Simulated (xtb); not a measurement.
# CH9AsGe2 (SMILES [GeH3][CH2][GeH2][AsH2]): GFN2-xTB

We compute a geometry optimisation of CH9AsGe2. 

The calculation is run with xtb 6.7.1.

## Step 1: The molecule

The species is CH9AsGe2 (13 atoms), meant as a singlet with charge 0. SMILES: `[GeH3][CH2][GeH2][AsH2]`. All atoms were displaced at random from a relaxed shape. The run starts from this shape.

Bond lengths: Ge1–C2 1.883 Å, C2–Ge3 1.869 Å, Ge3–As4 2.280 Å, Ge1–H5 1.532 Å, Ge1–H6 1.614 Å, Ge1–H7 1.457 Å, C2–H8 1.119 Å, C2–H9 1.135 Å, Ge3–H10 1.613 Å, Ge3–H11 1.589 Å, As4–H12 1.549 Å, As4–H13 1.470 Å. Some angles: Ge1–C2–Ge3 110.0°, C2–Ge3–As4 117.6°, Ge1–C2–H8 109.1°, Ge1–C2–H9 115.1°, Ge3–C2–H8 106.1°, Ge3–C2–H9 110.1°, C2–Ge1–H5 113.8°, C2–Ge1–H6 111.7°, C2–Ge1–H7 114.2°, C2–Ge3–H10 107.3°.

## Step 2: A structure relaxation at GFN2-xTB

xtb.inp

```
$chrg 0
$spin 0
$opt
   engine=lbfgs
$end
```

input.xyz

```xyz
13

Ge    -1.245580     0.477960     1.320140
C     -0.160920    -0.970120     0.798100
Ge     1.037140    -0.426120    -0.529430
As     0.165090     0.266870    -2.519340
H     -2.108680     1.042520     0.187550
H     -2.378260     0.026080     2.377490
H     -0.504330     1.640220     1.793140
H     -0.802500    -1.758790     0.331810
H      0.398000    -1.482770     1.643090
H      2.132410     0.526700     0.172710
H      2.074220    -1.619420    -0.693530
H      1.488430     0.878740    -3.042300
H     -0.230610     1.514100    -1.849080
```

Launch:

```sh
$ xtb --gfn 2 -o tight --input xtb.inp -- input.xyz > xtb.out 2> xtb.err
```

The log of the run:

```text
* xtb version 6.7.1
   ID    Z sym.   atoms
    1   32 Ge     1, 3
    2    6 C      2
    3   33 As     4
    4    1 H      5-13

           -------------------------------------------------
          |                Calculation Setup                |
           -------------------------------------------------

          program call               : xtb --gfn 2 -o tight --input xtb.inp -- input.xyz
          coordinate file            : input.xyz
          omp threads                :                     1

molecular fragmentation (1/2 indicates fragments):
1111112111211
# atoms in fragment 1/2:    11     2
 fragment masses (1/2) :      239.24        2.02
CMA distance (Bohr)    :   2.523
constraining FC (au)   :  0.0500

           -------------------------------------------------
          |                 G F N 2 - x T B                 |
           -------------------------------------------------

      * Hamiltonian:
        H0-scaling (s, p, d)           1.850000    2.230000    2.230000
        zeta-weighting                 0.500000
      * Dispersion:
        s8                             2.700000
        a1                             0.520000
        a2                             5.000000
        s9                             5.000000
      * Repulsion:
        kExp                           1.500000    1.000000
        rExp                           1.000000
      * Coulomb:
        alpha                          2.000000
        third order                    shell-resolved
        anisotropic                    true
        a3                             3.000000
        a5                             4.000000
        cn-shift                       1.200000
        cn-exp                         4.000000
        max-rad                        5.000000

          ...................................................
          :                      SETUP                      :
          :.................................................:
          :  # basis functions                  43          :
          :  # atomic orbitals                  40          :
          :  # shells                           20          :
          :  # electrons                        26          :
          :  max. iterations                   250          :
          :  Hamiltonian                  GFN2-xTB          :
          :  restarted?                      false          :
          :  GBSA solvation                  false          :
          :  PC potential                    false          :
          :  electronic temp.          300.0000000     K    :
          :  accuracy                    1.0000000          :
          :  -> integral cutoff          0.2500000E+02      :
          :  -> integral neglect         0.1000000E-07      :
          :  -> SCF convergence          0.1000000E-05 Eh   :
          :  -> wf. convergence          0.1000000E-03 e    :
          :  Broyden damping             0.4000000          :
          :  net charge                          0          :
          :  unpaired electrons                  0          :
          ...................................................

 iter      E             dE          RMSdq      gap      omega  full diag
   1    -12.9382878 -0.129383E+02  0.675E+00    5.56       0.0  T
   2    -12.9611433 -0.228555E-01  0.629E+00    5.55       1.0  T
   3    -12.9930766 -0.319333E-01  0.363E+00    5.69       1.0  T
[... 9 lines of this table left out ...]
  13    -12.9995278 -0.301345E-09  0.184E-04    5.69     151.1  T

   *** convergence criteria satisfied after 13 iterations ***

         #    Occupation            Energy/Eh            Energy/eV
      -------------------------------------------------------------
         1        2.0000           -0.6441262             -17.5276
       ...           ...                  ...                  ...
         7        2.0000           -0.4549634             -12.3802
         8        2.0000           -0.4461324             -12.1399
         9        2.0000           -0.4420891             -12.0299
[... 8 lines of this table left out ...]
        18                         -0.1064944              -2.8979
       ...                                ...                  ...
        40                          1.6550580              45.0364
      -------------------------------------------------------------
                  HL-Gap            0.2089498 Eh            5.6858 eV
             Fermi-level           -0.2958436 Eh           -8.0503 eV

 SCC (total)                   0 d,  0 h,  0 min,  0.015 sec
 SCC setup                      ...        0 min,  0.000 sec (  0.902%)
 Dispersion                     ...        0 min,  0.000 sec (  0.450%)
 classical contributions        ...        0 min,  0.000 sec (  0.159%)
 integral evaluation            ...        0 min,  0.003 sec ( 16.790%)
 iterations                     ...        0 min,  0.008 sec ( 52.138%)
 molecular gradient             ...        0 min,  0.004 sec ( 28.478%)
 printout                       ...        0 min,  0.000 sec (  0.983%)

[... 3 lines left out ...]
         :: total energy             -12.909146653783 Eh    ::
[... 21 lines left out ...]
          :   energy convergence        0.1000000E-05 Eh    :
          :   grad. convergence         0.8000000E-03 Eh/a0 :
[... 28 lines left out ...]
 * total energy  :   -12.9264078 Eh     change       -0.1726110E-01 Eh
   gradient norm :     0.0392916 Eh/a0  converged?    E=F G=F D=F
[... 14 lines left out ...]
 * total energy  :   -12.9283763 Eh     change       -0.1968507E-02 Eh
   gradient norm :     0.0152886 Eh/a0  converged?    E=F G=F D=F
[... 14 lines left out ...]
 * total energy  :   -12.9290860 Eh     change       -0.7096844E-03 Eh
   gradient norm :     0.0070507 Eh/a0  converged?    E=F G=F D=F
[... 14 lines left out ...]
 * total energy  :   -12.9290675 Eh     change        0.1843865E-04 Eh
   gradient norm :     0.0092116 Eh/a0  converged?    E=F G=F D=F
[... 14 lines left out ...]
 * total energy  :   -12.9293940 Eh     change       -0.3264846E-03 Eh
   gradient norm :     0.0017152 Eh/a0  converged?    E=F G=F D=F
[... 14 lines left out ...]
 * total energy  :   -12.9294067 Eh     change       -0.1273611E-04 Eh
   gradient norm :     0.0016954 Eh/a0  converged?    E=F G=F D=F
[... 14 lines left out ...]
 * total energy  :   -12.9294299 Eh     change       -0.2319437E-04 Eh
   gradient norm :     0.0007923 Eh/a0  converged?    E=F G=T D=F
[... 14 lines left out ...]
 * total energy  :   -12.9294382 Eh     change       -0.8241544E-05 Eh
   gradient norm :     0.0012122 Eh/a0  converged?    E=F G=F D=F
[... 16 lines left out ...]
 * total energy  :   -12.9294533 Eh     change       -0.1509180E-04 Eh
   gradient norm :     0.0007831 Eh/a0  converged?    E=F G=T D=F
[... 14 lines left out ...]
 * total energy  :   -12.9294645 Eh     change       -0.1120302E-04 Eh
   gradient norm :     0.0008311 Eh/a0  converged?    E=F G=F D=F
[... 14 lines left out ...]
 * total energy  :   -12.9294776 Eh     change       -0.1315605E-04 Eh
   gradient norm :     0.0013589 Eh/a0  converged?    E=F G=F D=F
[... 14 lines left out ...]
 * total energy  :   -12.9294866 Eh     change       -0.9016475E-05 Eh
   gradient norm :     0.0011687 Eh/a0  converged?    E=F G=F D=F
[... 14 lines left out ...]
 * total energy  :   -12.9294924 Eh     change       -0.5739857E-05 Eh
   gradient norm :     0.0008242 Eh/a0  converged?    E=F G=F D=F
[... 14 lines left out ...]
 * total energy  :   -12.9294953 Eh     change       -0.2963857E-05 Eh
   gradient norm :     0.0008871 Eh/a0  converged?    E=F G=F D=F
[... 16 lines left out ...]
 * total energy  :   -12.9294981 Eh     change       -0.2792142E-05 Eh
   gradient norm :     0.0004515 Eh/a0  converged?    E=F G=T D=F
[... 14 lines left out ...]
 * total energy  :   -12.9294998 Eh     change       -0.1667210E-05 Eh
   gradient norm :     0.0003453 Eh/a0  converged?    E=F G=T D=F
[... 16 lines left out ...]
 * total energy  :   -12.9295009 Eh     change       -0.1122513E-05 Eh
   gradient norm :     0.0002872 Eh/a0  converged?    E=F G=T D=F
[... 16 lines left out ...]
 * total energy  :   -12.9295013 Eh     change       -0.3376650E-06 Eh
   gradient norm :     0.0002892 Eh/a0  converged?    E=T G=T D=F
[... 2 lines left out ...]
   *** GEOMETRY OPTIMIZATION CONVERGED AFTER 18 CYCLES ***
[... 2 lines left out ...]
 total energy gain   :        -0.0203546 Eh      -12.7727 kcal/mol
[... 15 lines left out ...]
 final structure:
[... 43 lines left out ...]
          |                Final Singlepoint                |
[... 18 lines left out ...]
          :  -> SCF convergence          0.1000000E-05 Eh   :
          :  -> wf. convergence          0.1000000E-03 e    :
[... 10 lines left out ...]
   *** convergence criteria satisfied after 3 iterations ***
[... 16 lines left out ...]
 SCC (total)                   0 d,  0 h,  0 min,  0.010 sec
 SCC setup                      ...        0 min,  0.000 sec (  1.429%)
 Dispersion                     ...        0 min,  0.000 sec (  0.564%)
 classical contributions        ...        0 min,  0.000 sec (  0.200%)
 integral evaluation            ...        0 min,  0.002 sec ( 23.811%)
 iterations                     ...        0 min,  0.002 sec ( 21.447%)
 molecular gradient             ...        0 min,  0.005 sec ( 50.943%)
 printout                       ...        0 min,  0.000 sec (  1.399%)

         :::::::::::::::::::::::::::::::::::::::::::::::::::::
         ::                     SUMMARY                     ::
         :::::::::::::::::::::::::::::::::::::::::::::::::::::
         :: total energy             -12.929501258955 Eh    ::
         :: gradient norm              0.000289676788 Eh/a0 ::
         :: HOMO-LUMO gap              5.659966169024 eV    ::
         ::.................................................::
         :: SCC energy               -13.019976881225 Eh    ::
         :: -> isotropic ES           -0.004416193775 Eh    ::
         :: -> anisotropic ES          0.000944844799 Eh    ::
         :: -> anisotropic XC          0.004159450540 Eh    ::
         :: -> dispersion             -0.009691825934 Eh    ::
         :: repulsion energy           0.090475622271 Eh    ::
         :: add. restraining           0.000000000000 Eh    ::
         :: total charge              -0.000000000000 e     ::
         :::::::::::::::::::::::::::::::::::::::::::::::::::::

           -------------------------------------------------
          |                Property Printout                |
           -------------------------------------------------

    * Orbital Energies and Occupations

         #    Occupation            Energy/Eh            Energy/eV
      -------------------------------------------------------------
         1        2.0000           -0.6306922             -17.1620
         2        2.0000           -0.6243829             -16.9903
         3        2.0000           -0.6043222             -16.4444
[... 20 lines of this table left out ...]
        24                          0.0470661               1.2807
       ...                                ...                  ...
        40                          1.4610881              39.7582
      -------------------------------------------------------------
                  HL-Gap            0.2079999 Eh            5.6600 eV
             Fermi-level           -0.2866732 Eh           -7.8008 eV

     #   Z          covCN         q      C6AA      α(0)
     1  32 Ge       3.799     0.105   169.565    23.371
     2   6 C        3.622    -0.146    23.829     7.037
     3  32 Ge       3.784     0.118   169.317    23.355
[... 9 lines of this table left out ...]
    13   1 H        0.972    -0.021     3.447     2.901

 Mol. C6AA /au·bohr⁶  :       3843.409194
 Mol. C8AA /au·bohr⁸  :     212395.858184
 Mol. α(0) /au        :        106.558104

Wiberg/Mayer (AO) data.
largest (>0.10) Wiberg bond orders for each atom

 ---------------------------------------------------------------------------
     #   Z sym  total        # sym  WBO       # sym  WBO       # sym  WBO
 ---------------------------------------------------------------------------
     1  32 Ge   3.542 --     2 C    0.931     7 H    0.867     5 H    0.860
                             6 H    0.856
     2   6 C    3.980 --     9 H    0.954     8 H    0.954     1 Ge   0.931
                             3 Ge   0.865
     3  32 Ge   3.489 --     4 As   0.898     2 C    0.865    10 H    0.829
                            11 H    0.829
     4  33 As   3.062 --    12 H    0.962    13 H    0.960     3 Ge   0.898
     5   1 H    0.999 --     1 Ge   0.860
     6   1 H    0.995 --     1 Ge   0.856
[... 6 lines of this table left out ...]
    13   1 H    1.000 --     4 As   0.960
 ---------------------------------------------------------------------------

Topologies differ in total number of bonds
Writing topology from bond orders to xtbtopo.mol

molecular dipole:
                 x           y           z       tot (Debye)
 q only:       -0.127       0.020      -0.362
   full:        0.066      -0.098      -0.100       0.393
molecular quadrupole (traceless):
                xx          xy          yy          xz          yz          zz
 q only:       -1.550       0.583      -0.542       0.878      -0.206       2.092
  q+dip:       -1.768       2.998       2.711       1.205      -0.871      -0.943
   full:       -1.801       2.069       2.113      -0.763      -1.210      -0.312

           -------------------------------------------------
          |                Geometry Summary                 |
           -------------------------------------------------

      molecular mass/u    :      241.2588975
   center of mass at/Å    :       -0.0322040       0.0719811      -0.5002177
  moments of inertia/u·Å² :        0.2144636E+03   0.7306939E+03   0.9073432E+03
rotational constants/cm⁻¹ :        0.7860369E-01   0.2307072E-01   0.1857911E-01

 * 12 selected distances

     #   Z          #   Z                                           value/Å
     1  32 Ge       2   6 C                                       1.9564384
     2   6 C        3  32 Ge                                      1.9852101
     3  32 Ge       4  33 As                                      2.3849504 (max)
     1  32 Ge       5   1 H                                       1.5001144
     1  32 Ge       6   1 H                                       1.4995223
     1  32 Ge       7   1 H                                       1.4958151
     2   6 C        8   1 H                                       1.0909818
     2   6 C        9   1 H                                       1.0895352 (min)
     3  32 Ge      10   1 H                                       1.5202085
     3  32 Ge      11   1 H                                       1.5265727
     4  33 As      12   1 H                                       1.5015004
     4  33 As      13   1 H                                       1.5010762

 * 5 distinct bonds (by element types)

   Z      Z             #   av. dist./Å        max./Å        min./Å
   1 H    6 C           2     1.0902585     1.0909818     1.0895352
   1 H   32 Ge          5     1.5084466     1.5265727     1.4958151
   6 C   32 Ge          2     1.9708242     1.9852101     1.9564384
   1 H   33 As          2     1.5012883     1.5015004     1.5010762
  32 Ge  33 As          1     2.3849504     2.3849504     2.3849504

optimized geometry written to: xtbopt.xyz

           -------------------------------------------------
          | TOTAL ENERGY              -12.929501258955 Eh   |
          | GRADIENT NORM               0.000289676788 Eh/α |
          | HOMO-LUMO GAP               5.659966169024 eV   |
           -------------------------------------------------

------------------------------------------------------------------------
------------------------------------------------------------------------
 total:
 * wall-time:     0 d,  0 h,  0 min,  0.273 sec
 *  cpu-time:     0 d,  0 h,  0 min,  0.272 sec
 * ratio c/w:     0.998 speedup
 SCF:
 * wall-time:     0 d,  0 h,  0 min,  0.015 sec
 *  cpu-time:     0 d,  0 h,  0 min,  0.015 sec
 * ratio c/w:     0.991 speedup
 ANC optimizer:
 * wall-time:     0 d,  0 h,  0 min,  0.239 sec
 *  cpu-time:     0 d,  0 h,  0 min,  0.238 sec
 * ratio c/w:     0.999 speedup
```

Standard error:

```text
normal termination of xtb
```

It also wrote xtbopt.xyz:

```text
13
 energy: -12.929501258955 gnorm: 0.000289676788 xtb: 6.7.1
Ge          -1.35816220581381        0.45259128199819        1.34113558500196
C           -0.16605446947815       -1.01235438976593        0.83077908112890
Ge           1.15097856391804       -0.44479364162415       -0.54193979263786
As           0.12220716367734        0.37651371838652       -2.53067577565141
H           -2.16198458457215        0.92176861792211        0.16466416668056
H           -2.32500264088493        0.03930836555000        2.41023968077616
H           -0.59750272865489        1.63331974624746        1.85566428478573
H           -0.76324350815351       -1.83781235605720        0.44061826064423
H            0.35883099479162       -1.38165970476052        1.71123096940749
H            2.10737716170806        0.51850864783710        0.14244593842680
H            2.03905448736601       -1.65854095274040       -0.80378407745222
H            1.45905596008508        0.76083685427683       -3.09603775551992
H           -0.00129039727937        1.74823640443546       -1.93372135514104
```

It took 0.3 s on 1 thread of Intel Xeon at 2.70GHz, shared host.

Step by step:

```csv
step,energy from the first frame kept (eV)
0,0.0000
1,-0.4697
2,-0.5233
3,-0.5426
4,-0.5421
5,-0.5510
6,-0.5513
7,-0.5519
8,-0.5522
9,-0.5526
10,-0.5529
11,-0.5532
12,-0.5535
13,-0.5536
14,-0.5537
15,-0.5538
16,-0.5538
17,-0.5539
18,-0.5539
19,-0.5539
```

After the run. Bond lengths: Ge1–C2 1.956 Å, C2–Ge3 1.985 Å, Ge3–As4 2.385 Å, Ge1–H5 1.500 Å, Ge1–H6 1.500 Å, Ge1–H7 1.496 Å, C2–H8 1.091 Å, C2–H9 1.090 Å, Ge3–H10 1.520 Å, Ge3–H11 1.527 Å, As4–H12 1.502 Å, As4–H13 1.501 Å. Some angles: Ge1–C2–Ge3 111.7°, C2–Ge3–As4 112.9°, Ge1–C2–H8 109.0°, Ge1–C2–H9 109.7°, Ge3–C2–H8 109.4°, Ge3–C2–H9 109.6°, C2–Ge1–H5 110.9°, C2–Ge1–H6 111.9°, C2–Ge1–H7 111.8°, C2–Ge3–H10 106.7°.

## Step 3: What came out

Level: GFN2-xTB.

| quantity | value |
| --- | --- |
| total energy at the end | -12.92950 Eh |
| dipole moment | 0.39 D |
| HOMO energy | -10.63 eV |
| LUMO energy | -4.97 eV |
| HOMO–LUMO gap | 5.66 eV |
| dispersion energy | -25.45 kJ/mol |
| mean polarisability (D4 model) | 106.6 bohr³ |

In words: At the final geometry: Bond lengths: Ge1–C2 1.956 Å, C2–Ge3 1.985 Å, Ge3–As4 2.385 Å, Ge1–H5 1.500 Å, Ge1–H6 1.500 Å, Ge1–H7 1.496 Å, C2–H8 1.091 Å, C2–H9 1.090 Å, Ge3–H10 1.520 Å, Ge3–H11 1.527 Å, As4–H12 1.502 Å, As4–H13 1.501 Å. Some angles: Ge1–C2–Ge3 111.7°, C2–Ge3–As4 112.9°, Ge1–C2–H8 109.0°, Ge1–C2–H9 109.7°, Ge3–C2–H8 109.4°, Ge3–C2–H9 109.6°, C2–Ge1–H5 110.9°, C2–Ge1–H6 111.9°, C2–Ge1–H7 111.8°, C2–Ge3–H10 106.7°. 
